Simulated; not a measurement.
# As3O2: one candidate structure, part 2 of 3

Aim: relax As3O2 from this start, anti-corundum type (R-3c, No. 167), and see where it ends.

DFT PBE, scalar-relativistic, plane waves, PAW. Earlier steps stand in the parts before.

## 3. Rough relaxation on the coarse mesh

File input.yaml:

```yaml
crystal:
  lattice:
    - [2.9249819753, 1.6887391308, 5.3239064414]
    - [-2.9249819753, 1.6887391308, 5.3239064414]
    - [0.0, -3.3774782617, 5.3239064414]
  atoms:
    - { symbol: As, position: [0.05625, 0.44375, 0.75] }
    - { symbol: As, position: [0.75, 0.05625, 0.44375] }
    - { symbol: As, position: [0.44375, 0.75, 0.05625] }
    - { symbol: As, position: [0.94375, 0.55625, 0.25] }
    - { symbol: As, position: [0.25, 0.94375, 0.55625] }
    - { symbol: As, position: [0.55625, 0.25, 0.94375] }
    - { symbol: O, position: [0.85218, 0.85218, 0.85218] }
    - { symbol: O, position: [0.64782, 0.64782, 0.64782] }
    - { symbol: O, position: [0.14782, 0.14782, 0.14782] }
    - { symbol: O, position: [0.35218, 0.35218, 0.35218] }
basis:
  ecutwfc: 420
kpoints:
  mp_grid: { grid: [6, 6, 6] }
hamiltonian:
  xc: pbe
scf:
  occupations: { method: gaussian, width: 0.1 }
  lower_state_search: "off"
output:
  forces: true
  stress: true
  eigenvalues: true
relax:
  adjacent_minimum: "off"
  f_tol: 0.04
  max_steps: 70
  cell: { stress_tol: 0.4 }
```

Run with:

```bash
$ dft run input.yaml --threads 1 --pin off --max-ram 2560MiB --backend cpu --events-out ev --progress --plain --runs-dir out
```

The program printed:

```text
Warning: RAYON_NUM_THREADS=1 ignored (pool sized by the plan → 1); use --threads N
Engine: dft, aarch64-unknown-linux-gnu
Pseudopotentials: kind: paw
Pseudopotential: As, paw, valence charge 15, recommended cutoff 420 eV (normal), As.paw
Pseudopotential: O, paw, valence charge 6, recommended cutoff 420 eV (normal), O.paw
Functional definition: PBE
  parameter kappa = 0.804
  parameter beta = 0.06672455060314922
  exchange = pbe_x(kappa = kappa, mu = beta*pi^2/3)
  correlation = pbe_c(beta = beta)
Crystal: 10 atoms, lattice volume = 157.786 Å³
Basis set: ecut = 420 eV, 3119 PW (Γ), exchange–correlation on 90×90×90 points (8 copies of the dense FFT grid, shifted against one another)
Bands: 69, of which v1, the nominal top of the filled ones, is band 57 counted from 1 (56 counted from 0)
Symmetry: 12 space group operations
Space group: R-3c (ITA 167), of the structure as read, at distance tolerance 5.4e-5 Å
k-points: 32 of 216
Non-local potential: As, projectors of the file, l = 0: 2, l = 1: 2, l = 2: 3, l = 3: 1
Non-local potential: O, projectors of the file, l = 0: 2, l = 1: 2, l = 2: 1
PAW form: soft (Blöchl's): semilocal exchange-correlation on the pseudo side does not see the compensation charge
PAW one-centre angular grid: As, 590 points (default); XC on 64 Gauss nodes
PAW one-centre angular grid: O, 110 points (default); XC on 64 Gauss nodes
Initial density: superposition of atomic densities (neutral atoms: chi_scale 0, normalization atom), corrected by the library's trained network
Initial wavefunctions: pseudopotential atomic-orbital guess
Functional: x = pbe(κ = 0.804, μ = 0.2195149727645171), c = pbe(β = 0.06672455060314922)
SCF iter   1: F=—  HF=-31393.537980 eV  |F-HF|=—  |Δ(HF+E_count)|=         —  Δρ=3.47e-3  dr2=1.30e-2  ethr=1.77e-3  ⟨swp⟩=5.6  Hψ=7780  notcnv=0
preconditioner: auto → Kerker (q_TF=auto, 2.584 Å⁻¹)  [metal: Δε(μ)=0.017 eV  Ē_g=9.627 eV  σ=0.100 eV  W_gap=0.09  n_scr=52 (ndim 8)  ℏωp=21.7 eV  f_vac=0.003  D(μ)=5.16/eV (n_scr^D=34)]
SCF iter   2: F=—  HF=-31393.537215 eV  |F-HF|=—  |Δ(HF+E_count)|=   7.65e-4  Δρ=1.92e-3  dr2=4.54e-3  ethr=1.14e-5  ⟨swp⟩=1.0  Hψ=2560  notcnv=0
SCF iter   3: F=—  HF=-31393.537728 eV  |F-HF|=—  |Δ(HF+E_count)|=   5.13e-4  Δρ=3.89e-4  dr2=2.92e-4  ethr=3.98e-6  ⟨swp⟩=3.0  Hψ=3993  notcnv=0
SCF iter   4: F=—  HF=-31393.537538 eV  |F-HF|=—  |Δ(HF+E_count)|=   1.89e-4  Δρ=2.32e-4  dr2=1.28e-4  ethr=2.56e-7  ⟨swp⟩=2.0  Hψ=3740  notcnv=0
SCF iter   5: F=—  HF=-31393.537530 eV  |F-HF|=—  |Δ(HF+E_count)|=   8.67e-6  Δρ=7.54e-5  dr2=1.09e-5  ethr=1.12e-7  ⟨swp⟩=2.7  Hψ=3694  notcnv=0
SCF iter   6: F=—  HF=-31393.537580 eV  |F-HF|=—  |Δ(HF+E_count)|=   5.05e-5  Δρ=2.89e-5  dr2=1.99e-6  ethr=9.52e-9  ⟨swp⟩=2.0  Hψ=3924  notcnv=0
SCF iter   7: F=—  HF=-31393.537580 eV  |F-HF|=—  |Δ(HF+E_count)|=   4.02e-7  Δρ=7.70e-6  dr2=1.64e-7  ethr=1.75e-9  ⟨swp⟩=2.0  Hψ=3921  notcnv=0
SCF iter   8: F=-31393.537580 eV  HF=-31393.537580 eV  |F-HF|=4.51e-9  |Δ(HF+E_count)|=   5.60e-8  Δρ=1.81e-6  dr2=6.21e-9  ethr=8.77e-11  ⟨swp⟩=7.1  Hψ=8733  notcnv=0
SCF 1 converged in 8 iterations: F = -31393.537580 eV  dr2 = 6.21e-9
relax step   1: F+E_penalty+E_count = -31393.53757989 eV  Δ(F+E_penalty+E_count) = +0.000e0 eV  max|allowed force component| = 8.521e-1 eV/Å  Δτ_max = 0.0000 Å  P = -1.052 GPa  Ω = 157.786 Å³  (8 SCF iters, dr2 threshold 1.00e-7 eV, accepted)
Crystal: 10 atoms, lattice volume = 155.577 Å³
Basis set: ecut = 420 eV, 3011 PW (Γ), exchange–correlation on 90×90×90 points (8 copies of the dense FFT grid, shifted against one another)
Initial density: handed on by an earlier stage of this run
Initial wavefunctions: those handed on with the density
iter 1 solved again at ethr=3.05e-4 eV; its pass at ethr=3.10e-3 eV (dr2=3.47e-1 eV) is discarded
SCF iter   1: F=—  HF=-31394.537032 eV  |F-HF|=—  |Δ(HF+E_count)|=         —  Δρ=1.62e-2  dr2=3.47e-1  ethr=3.05e-4  ⟨swp⟩=1.0  Hψ=9022  notcnv=0
preconditioner: auto → Kerker (q_TF=auto, 2.591 Å⁻¹)  [metal: Δε(μ)=0.030 eV  Ē_g=9.665 eV  σ=0.100 eV  W_gap=0.17  n_scr=52 (ndim 8)  ℏωp=21.9 eV  f_vac=0.000  D(μ)=4.26/eV (n_scr^D=26)]
SCF iter   2: F=—  HF=-31394.480811 eV  |F-HF|=—  |Δ(HF+E_count)|=   5.62e-2  Δρ=8.68e-3  dr2=1.22e-1  ethr=3.04e-4  ⟨swp⟩=2.0  Hψ=2581  notcnv=0
SCF iter   3: F=—  HF=-31394.451666 eV  |F-HF|=—  |Δ(HF+E_count)|=   2.91e-2  Δρ=1.36e-3  dr2=5.99e-3  ethr=1.07e-4  ⟨swp⟩=2.0  Hψ=3155  notcnv=0
SCF iter   4: F=—  HF=-31394.450794 eV  |F-HF|=—  |Δ(HF+E_count)|=   8.73e-4  Δρ=4.88e-4  dr2=6.79e-4  ethr=5.25e-6  ⟨swp⟩=3.0  Hψ=4107  notcnv=0
SCF iter   5: F=—  HF=-31394.450741 eV  |F-HF|=—  |Δ(HF+E_count)|=   5.29e-5  Δρ=2.03e-4  dr2=1.10e-4  ethr=5.96e-7  ⟨swp⟩=2.0  Hψ=4033  notcnv=0
SCF iter   6: F=—  HF=-31394.450697 eV  |F-HF|=—  |Δ(HF+E_count)|=   4.36e-5  Δρ=9.19e-5  dr2=1.28e-5  ethr=9.65e-8  ⟨swp⟩=2.0  Hψ=4034  notcnv=0
SCF iter   7: F=-31394.450703 eV  HF=-31394.450703 eV  |F-HF|=6.61e-7  |Δ(HF+E_count)|=   5.53e-6  Δρ=2.17e-5  dr2=8.20e-7  ethr=8.77e-10  ⟨swp⟩=3.0  Hψ=8064  notcnv=0
SCF 2 converged in 7 iterations: F = -31394.450703 eV  dr2 = 8.20e-7
relax step   2: F+E_penalty+E_count = -31394.45070339 eV  Δ(F+E_penalty+E_count) = -9.131e-1 eV  max|allowed force component| = 8.561e-1 eV/Å  Δτ_max = 0.1894 Å  P = -2.295 GPa  Ω = 155.577 Å³  energy of the carried Pulay correction = +4.321e-3 eV  (7 SCF iters, dr2 threshold 1.00e-6 eV, accepted)
Crystal: 10 atoms, lattice volume = 149.877 Å³
Basis set: ecut = 420 eV, 2957 PW (Γ), exchange–correlation on 90×90×90 points (8 copies of the dense FFT grid, shifted against one another)
iter 1 solved again at ethr=6.26e-5 eV; its pass at ethr=3.10e-3 eV (dr2=7.14e-2 eV) is discarded
SCF iter   1: F=—  HF=-31395.326043 eV  |F-HF|=—  |Δ(HF+E_count)|=         —  Δρ=1.15e-2  dr2=7.17e-2  ethr=6.26e-5  ⟨swp⟩=1.2  Hψ=9548  notcnv=0
preconditioner: auto → Kerker (q_TF=auto, 2.607 Å⁻¹)  [metal: Δε(μ)=0.048 eV  Ē_g=10.025 eV  σ=0.100 eV  W_gap=0.27  n_scr=52 (ndim 8)  ℏωp=22.3 eV  f_vac=0.000  D(μ)=3.13/eV (n_scr^D=14)]
SCF iter   2: F=—  HF=-31395.320926 eV  |F-HF|=—  |Δ(HF+E_count)|=   5.12e-3  Δρ=6.29e-3  dr2=2.23e-2  ethr=6.26e-5  ⟨swp⟩=2.0  Hψ=2569  notcnv=0
SCF iter   3: F=—  HF=-31395.320028 eV  |F-HF|=—  |Δ(HF+E_count)|=   8.99e-4  Δρ=6.98e-4  dr2=6.75e-4  ethr=1.96e-5  ⟨swp⟩=3.0  Hψ=4419  notcnv=0
SCF iter   4: F=—  HF=-31395.319988 eV  |F-HF|=—  |Δ(HF+E_count)|=   3.97e-5  Δρ=3.40e-4  dr2=1.86e-4  ethr=5.92e-7  ⟨swp⟩=2.0  Hψ=4014  notcnv=0
SCF iter   5: F=—  HF=-31395.319995 eV  |F-HF|=—  |Δ(HF+E_count)|=   6.57e-6  Δρ=1.13e-4  dr2=2.75e-5  ethr=1.63e-7  ⟨swp⟩=2.1  Hψ=4035  notcnv=0
SCF iter   6: F=—  HF=-31395.319995 eV  |F-HF|=—  |Δ(HF+E_count)|=   2.07e-7  Δρ=2.90e-5  dr2=2.19e-6  ethr=2.41e-8  ⟨swp⟩=2.2  Hψ=2851  notcnv=0
SCF iter   7: F=-31395.319995 eV  HF=-31395.319995 eV  |F-HF|=1.48e-8  |Δ(HF+E_count)|=   2.21e-8  Δρ=7.20e-6  dr2=1.28e-7  ethr=8.77e-10  ⟨swp⟩=5.2  Hψ=8212  notcnv=0
SCF 3 converged in 7 iterations: F = -31395.319995 eV  dr2 = 1.28e-7
relax step   3: F+E_penalty+E_count = -31395.31999486 eV  Δ(F+E_penalty+E_count) = -8.693e-1 eV  max|allowed force component| = 5.751e-1 eV/Å  Δτ_max = 0.1949 Å  P = +1.160 GPa  Ω = 149.877 Å³  energy of the carried Pulay correction = +1.576e-2 eV  (7 SCF iters, dr2 threshold 1.00e-6 eV, accepted)
[... from here on, the SCF cycles and remarks between the steps are left out ...]
relax step   4: F+E_penalty+E_count = -31395.99305573 eV  Δ(F+E_penalty+E_count) = -6.731e-1 eV  max|allowed force component| = 2.504e-1 eV/Å  Δτ_max = 0.1955 Å  P = +1.108 GPa  Ω = 155.891 Å³  energy of the carried Pulay correction = +3.703e-3 eV  (7 SCF iters, dr2 threshold 1.00e-6 eV, accepted)
relax step   5: F+E_penalty+E_count = -31396.78164206 eV  Δ(F+E_penalty+E_count) = -7.886e-1 eV  max|allowed force component| = 4.196e-1 eV/Å  Δτ_max = 0.1197 Å  P = +0.126 GPa  Ω = 159.700 Å³  energy of the carried Pulay correction = -3.696e-3 eV  (8 SCF iters, dr2 threshold 1.00e-6 eV, accepted)
relax step   6: F+E_penalty+E_count = -31397.65500143 eV  Δ(F+E_penalty+E_count) = -8.734e-1 eV  max|allowed force component| = 4.813e-1 eV/Å  Δτ_max = 0.0628 Å  P = -0.458 GPa  Ω = 159.276 Å³  energy of the carried Pulay correction = -2.881e-3 eV  (6 SCF iters, dr2 threshold 1.00e-6 eV, accepted)
relax step   7: F+E_penalty+E_count = -31398.55566175 eV  Δ(F+E_penalty+E_count) = -9.007e-1 eV  max|allowed force component| = 6.123e-1 eV/Å  Δτ_max = 0.0521 Å  P = -0.563 GPa  Ω = 156.336 Å³  energy of the carried Pulay correction = +2.828e-3 eV  (6 SCF iters, dr2 threshold 1.00e-6 eV, accepted)
relax step   8: F+E_penalty+E_count = -31399.41618316 eV  Δ(F+E_penalty+E_count) = -8.605e-1 eV  max|allowed force component| = 5.677e-1 eV/Å  Δτ_max = 0.0545 Å  P = -0.324 GPa  Ω = 151.993 Å³  energy of the carried Pulay correction = +1.146e-2 eV  (5 SCF iters, dr2 threshold 1.00e-6 eV, accepted)
relax step   9: F+E_penalty+E_count = -31400.03193558 eV  Δ(F+E_penalty+E_count) = -6.158e-1 eV  max|allowed force component| = 3.313e-1 eV/Å  Δτ_max = 0.0783 Å  P = +0.867 GPa  Ω = 147.284 Å³  energy of the carried Pulay correction = +2.110e-2 eV  (5 SCF iters, dr2 threshold 1.00e-6 eV, accepted)
relax step  10: F+E_penalty+E_count = -31400.20839266 eV  Δ(F+E_penalty+E_count) = -1.765e-1 eV  max|allowed force component| = 1.210e-1 eV/Å  Δτ_max = 0.1928 Å  P = -4.067 GPa  Ω = 153.468 Å³  energy of the carried Pulay correction = +8.505e-3 eV  (5 SCF iters, dr2 threshold 1.00e-6 eV, accepted)
relax step  11: F+E_penalty+E_count = -31400.29470422 eV  Δ(F+E_penalty+E_count) = -8.631e-2 eV  max|allowed force component| = 7.334e-2 eV/Å  Δτ_max = 0.0233 Å  P = +0.954 GPa  Ω = 148.783 Å³  energy of the carried Pulay correction = +1.800e-2 eV  (5 SCF iters, dr2 threshold 1.00e-6 eV, accepted)
relax step  12: F+E_penalty+E_count = -31400.29971209 eV  Δ(F+E_penalty+E_count) = -5.008e-3 eV  max|allowed force component| = 2.198e-3 eV/Å  Δτ_max = 0.0081 Å  P = +0.087 GPa  Ω = 149.222 Å³  energy of the carried Pulay correction = +1.710e-2 eV  (4 SCF iters, dr2 threshold 1.00e-6 eV, accepted)
relax step  13: F+E_penalty+E_count = -31400.57289855 eV  Δ(F+E_penalty+E_count) = -2.732e-1 eV  max|allowed force component| = 2.001e-2 eV/Å  Δτ_max = 0.0000 Å  P = +2.283 GPa  Ω = 149.222 Å³  stress off target by 3.41e0 GPa  SCF on the basis re-selected at this cell (its energy is not comparable with the rows above)  (6 SCF iters)
relax step  14: F+E_penalty+E_count = -31400.59970869 eV  Δ(F+E_penalty+E_count) = -2.681e-2 eV  max|allowed force component| = 1.714e-2 eV/Å  Δτ_max = 0.0164 Å  P = +0.399 GPa  Ω = 151.536 Å³  energy of the carried Pulay correction = -4.358e-3 eV  (5 SCF iters, dr2 threshold 1.00e-6 eV, accepted)
relax step  15: F+E_penalty+E_count = -31400.59961146 eV  Δ(F+E_penalty+E_count) = +9.723e-5 eV  max|allowed force component| = 2.270e-3 eV/Å  Δτ_max = 0.0003 Å  P = +0.022 GPa  Ω = 152.006 Å³  energy of the carried Pulay correction = -5.262e-3 eV  (4 SCF iters, dr2 threshold 7.60e-7 eV, accepted)
iter 1 solved again at ethr=8.82e-9 eV; its pass at ethr=3.10e-3 eV (dr2=1.01e-5 eV) is discarded
SCF iter   1: F=—  HF=-31400.605563 eV  |F-HF|=—  |Δ(HF+E_count)|=         —  Δρ=1.43e-4  dr2=3.38e-6  ethr=8.82e-9  ⟨swp⟩=3.0  Hψ=13002  notcnv=0
preconditioner: auto → LDOS  [metal: Δε(μ)=0.062 eV  Ē_g=11.398 eV  σ=0.100 eV  W_gap=0.31  n_scr=50 (ndim 8)  ℏωp=22.1 eV  f_vac=0.038  D(μ)=3.10/eV (n_scr^D=20)  β→1.0]
SCF iter   2: F=—  HF=-31400.605612 eV  |F-HF|=—  |Δ(HF+E_count)|=   4.90e-5  Δρ=4.24e-5  dr2=1.81e-6  ethr=2.96e-9  ⟨swp⟩=2.0  Hψ=3074  notcnv=0
SCF iter   3: F=—  HF=-31400.605612 eV  |F-HF|=—  |Δ(HF+E_count)|=   4.82e-7  Δρ=8.67e-6  dr2=5.69e-8  ethr=1.59e-9  ⟨swp⟩=2.0  Hψ=3062  notcnv=0
SCF iter   4: F=-31400.605612 eV  HF=-31400.605612 eV  |F-HF|=3.31e-10  |Δ(HF+E_count)|=   4.95e-8  Δρ=8.19e-7  dr2=6.12e-10  ethr=5.61e-12  ⟨swp⟩=3.6  Hψ=9292  notcnv=0
SCF 16 converged in 4 iterations: F = -31400.605612 eV  dr2 = 6.12e-10
relax step  16: F+E_penalty+E_count = -31400.60561169 eV  Δ(F+E_penalty+E_count) = -6.000e-3 eV  max|allowed force component| = 2.351e-3 eV/Å  Δτ_max = 0.0000 Å  P = +0.093 GPa  Ω = 152.006 Å³  stress off target by 1.24e-1 GPa  SCF on the basis re-selected at this cell (its energy is not comparable with the rows above)  (4 SCF iters)
basis re-selected at this cell: Δ(F+E_penalty+E_count) = -6.000e-3 eV, ΔP = +0.072 GPa vs the last step (what re-selecting the basis moved, of the pressure what is left beyond the Pulay correction that the steps carried, after the strain that the cell walked since its last selection, with what the two solves' SCF thresholds leave and, on support functions, any second-order correction that the steps lacked; it is no measure of the basis error at this ecutwfc). This SCF's stress stands 1.24e-1 GPa from its target on what of the cell is left free (relax.cell.stress_tol is 4.00e-1 GPa) and its largest allowed force component is 2.35e-3 eV/Å (relax.f_tol is 4.00e-2 eV/Å): within both
SCF converged after 4 iterations
Free energy (F): -31400.605612 eV
Harris-Foulkes:  -31400.605612 eV  (|F-HF|=3.31e-10)
Internal energy: -31400.590133 eV  (E = F + TS)
E sigma→0 (E₀):  -31400.597872 eV
Entropy (-TS):   -0.015479 eV (-1.548 meV/atom)
Fermi energy:    10.378453 eV
--- Per-component energies (eV) ---
  E_band       = -1411.238130
  E_kinetic    = 1309.770831
  E_local      = -11224.868786  (includes V_loc(G=0)·N_el)
  E_nonlocal   = -3825.313517
  E_hartree    = 5965.346828
  E_xc         = -767.535282
  E_vxc        = -848.448092  (∫ρ·V_xc dr)
  E_paw        = -11644.174214  (= ΣΔE_a)
  E_vpaw       = 1246.920116  (= ΣTr[D̂ρ^β])
  E_aug_tail   = 0.009543  (compensation charges beyond the density's cutoff)
  E_ewald      = -11213.825535
  E_smearing   = -0.015479  (= −TS)
  E_closure    = -0.000000  (closes the sum)
  Σ components = -31400.605612   (vs F -31400.605612, Δ=0.00e0)
--- Forces (eV/Å), atoms counted from 1 ---
  atom   1  As    -0.00014503    -0.00000000    -0.00000000
  atom   2  As     0.00007251    -0.00012560    -0.00000000
  atom   3  As     0.00007251     0.00012560     0.00000000
  atom   4  As     0.00014503     0.00000000     0.00000000
  atom   5  As    -0.00007251     0.00012560     0.00000000
  atom   6  As    -0.00007251    -0.00012560    -0.00000000
  atom   7  O     -0.00000000     0.00000000    -0.00235061
  atom   8  O     -0.00000000    -0.00000000     0.00235061
  atom   9  O      0.00000000    -0.00000000     0.00235061
  atom  10  O      0.00000000     0.00000000    -0.00235061
  max |Σ_I F_I| component: 8.67e-19 eV/Å
--- Stress (GPa, compression-positive) ---
        0.124471       0.000000       0.000000
        0.000000       0.124471       0.000000
        0.000000       0.000000       0.031056
  P = ⅓ Tr σ = 0.0933 GPa (0.933 kbar)
--- Band table (eV; the first three rows and the last of 32) ---
  k-point 0: bands = ["-26.1177", "-26.0970", "-26.0970", "-26.0859", "-26.0859", "-26.0849", "-26.0698", "-26.0600", "-26.0600", "-26.0500", "-26.0500", "-26.0463", "-26.0451", "-26.0451", "-26.0440", "-26.0440", "-26.0439", "-26.0372", "-26.0111", "-25.9790", "-25.9790", "-25.9599", "-25.9515", "-25.9515", "-25.9514", "-25.9514", "-25.9462", "-25.9187", "-25.9187", "-25.8950", "-9.5337", "-8.7089", "-8.7006", "-8.4075", "-2.0756", "-2.0756", "-0.9707", "0.4315", "0.4315", "2.8983", "2.8983", "3.6949", "3.6949", "3.7630", "4.4209", "5.8863", "5.8863", "5.9257", "7.3248", "7.4272", "7.4272", "7.9353", "8.0936", "8.2853", "8.2853", "8.6616", "8.6616", "9.8061", "12.8699", "12.9815", "14.6578", "14.6578", "15.5843", "15.9593", "15.9593", "15.9854", "15.9854", "16.4291", "17.4528"]
  k-point 1: bands = ["-26.1159", "-26.0980", "-26.0953", "-26.0859", "-26.0851", "-26.0843", "-26.0687", "-26.0602", "-26.0587", "-26.0500", "-26.0498", "-26.0463", "-26.0455", "-26.0452", "-26.0446", "-26.0443", "-26.0437", "-26.0378", "-26.0087", "-25.9804", "-25.9766", "-25.9599", "-25.9522", "-25.9520", "-25.9517", "-25.9515", "-25.9466", "-25.9228", "-25.9180", "-25.8977", "-9.4817", "-8.7898", "-8.6587", "-8.4297", "-2.0760", "-1.9705", "-1.1063", "0.1233", "0.5741", "3.0007", "3.0086", "3.6281", "3.7616", "3.8191", "4.4639", "5.5608", "6.1646", "6.5435", "6.7555", "7.1915", "7.5505", "7.8507", "7.9301", "8.3895", "8.3953", "8.4605", "9.2594", "9.8241", "13.0040", "13.1328", "14.1278", "14.7730", "14.7922", "15.7156", "15.9016", "16.2196", "16.3349", "16.8072", "17.3657"]
  k-point 2: bands = ["-26.1114", "-26.1011", "-26.0915", "-26.0863", "-26.0835", "-26.0832", "-26.0659", "-26.0611", "-26.0554", "-26.0498", "-26.0497", "-26.0468", "-26.0464", "-26.0456", "-26.0454", "-26.0453", "-26.0427", "-26.0394", "-26.0019", "-25.9849", "-25.9696", "-25.9600", "-25.9534", "-25.9531", "-25.9524", "-25.9519", "-25.9468", "-25.9333", "-25.9155", "-25.9041", "-9.3383", "-8.9405", "-8.6139", "-8.4862", "-2.0073", "-1.6593", "-1.4373", "-0.5182", "1.0125", "2.4677", "3.3090", "3.8563", "3.8975", "4.1158", "4.4786", "5.6250", "6.4606", "6.7755", "6.8275", "7.0068", "7.3961", "7.5243", "7.6589", "7.8606", "8.4514", "8.7538", "10.0443", "10.4529", "12.8107", "12.8917", "13.4970", "13.6528", "15.1629", "15.4943", "15.9508", "16.4037", "16.7138", "16.9673", "17.0912"]
  k-point 31: bands = ["-26.1006", "-26.1006", "-26.0823", "-26.0823", "-26.0823", "-26.0823", "-26.0544", "-26.0544", "-26.0510", "-26.0510", "-26.0510", "-26.0510", "-26.0469", "-26.0469", "-26.0469", "-26.0469", "-26.0402", "-26.0402", "-25.9568", "-25.9568", "-25.9560", "-25.9560", "-25.9560", "-25.9560", "-25.9552", "-25.9552", "-25.9552", "-25.9552", "-25.9540", "-25.9540", "-9.0039", "-9.0039", "-8.6667", "-8.6667", "-1.4642", "-1.4642", "-1.4642", "-1.4642", "0.3027", "0.3027", "4.0694", "4.0694", "4.0694", "4.0694", "6.1572", "6.1572", "7.8386", "7.8386", "7.8386", "7.8386", "7.9035", "7.9035", "9.3968", "9.3968", "9.3968", "9.3968", "10.5414", "10.5414", "11.1755", "11.1755", "11.1755", "11.1755", "11.3096", "11.3096", "13.2137", "13.2137", "16.7460", "16.7460", "16.7460"]
--- Relaxed structure (14 steps of the walk, 14 accepted, 2 SCFs on fresh bases) ---
  F+E_penalty+E_count = -31400.60561169 eV   max|allowed force component| = 2.351e-3 eV/Å   (the final SCF, on the basis selected at the relaxed cell)
  cell:  # Å, volume = 152.0057 Å³
    - [3.3863796723139163, 1.9551272153767367, 3.826466818865544]
    - [-3.3863796723139163, 1.9551272153767367, 3.826466818865544]
    - [4.024490102693619e-33, -3.9102544307894114, 3.826466818847183]
  atoms:
    - { symbol: As, position: [0.25001476925703525, 0.24998523074296458, 0.75] }
    - { symbol: As, position: [0.7499999999999999, 0.25001476925703536, 0.24998523074296458] }
    - { symbol: As, position: [0.2499852307429645, 0.75, 0.2500147692570353] }
    - { symbol: As, position: [0.7499852307429643, 0.7500147692570351, 0.2499999999999999] }
    - { symbol: As, position: [0.2499999999999999, 0.7499852307429644, 0.7500147692570351] }
    - { symbol: As, position: [0.7500147692570354, 0.2499999999999999, 0.7499852307429646] }
    - { symbol: O, position: [0.8701251081392414, 0.8701251081392414, 0.8701251081392414] }
    - { symbol: O, position: [0.6298748918607583, 0.6298748918607583, 0.6298748918607584] }
    - { symbol: O, position: [0.12987489186075868, 0.12987489186075868, 0.1298748918607587] }
    - { symbol: O, position: [0.37012510813924115, 0.37012510813924115, 0.37012510813924115] }
```

It took 7.5 min on 1 thread of Arm Neoverse V1, shared host; peak memory 0.61 GiB.

Relaxation path:

| step | energy from step 1 (eV/cell) | largest force component (eV/Å) | pressure (GPa) | volume (Å³) |
| --- | --- | --- | --- | --- |
| 1 | 0.0000 | 0.8521 | -1.05 | 157.79 |
| 2 | -0.9131 | 0.8561 | -2.30 | 155.58 |
| 3 | -1.7824 | 0.5751 | 1.16 | 149.88 |
| 4 | -2.4555 | 0.2504 | 1.11 | 155.89 |
| 5 | -3.2441 | 0.4196 | 0.13 | 159.70 |
| 6 | -4.1174 | 0.4813 | -0.46 | 159.28 |
| 7 | -5.0181 | 0.6123 | -0.56 | 156.34 |
| 8 | -5.8786 | 0.5677 | -0.32 | 151.99 |
| 9 | -6.4944 | 0.3313 | 0.87 | 147.28 |
| 10 | -6.6708 | 0.1210 | -4.07 | 153.47 |
| 11 | -6.7571 | 0.0733 | 0.95 | 148.78 |
| 12 | -6.7621 | 0.0022 | 0.09 | 149.22 |
| 13 | -7.0353 | 0.0200 | 2.28 | 149.22 |
| 14 | -7.0621 | 0.0171 | 0.40 | 151.54 |
| 15 | -7.0620 | 0.0023 | 0.02 | 152.01 |
| 16 | -7.0680 | 0.0024 | 0.09 | 152.01 |

Step 1 is the start. Steps 13, 16 each repeat the geometry before them on a plane-wave basis chosen anew, so the energy can jump there without any move.

Lengths and angles in the start's conventional setting:

|  | before | after | change |
| --- | --- | --- | --- |
| a (Å) | 5.850 | 6.773 | +15.8 % |
| b (Å) | 5.850 | 6.773 | +15.8 % |
| c (Å) | 15.972 | 11.479 | -28.1 % |
| volume (Å³/atom) | 15.78 | 15.20 | -3.7 % |
| shortest distance (Å) | 2.280 | 2.027 | -11.1 % |
| space group (0.01 Å) | R-3c | R-3m | changed |

(Part 2 of 3 ends here.)
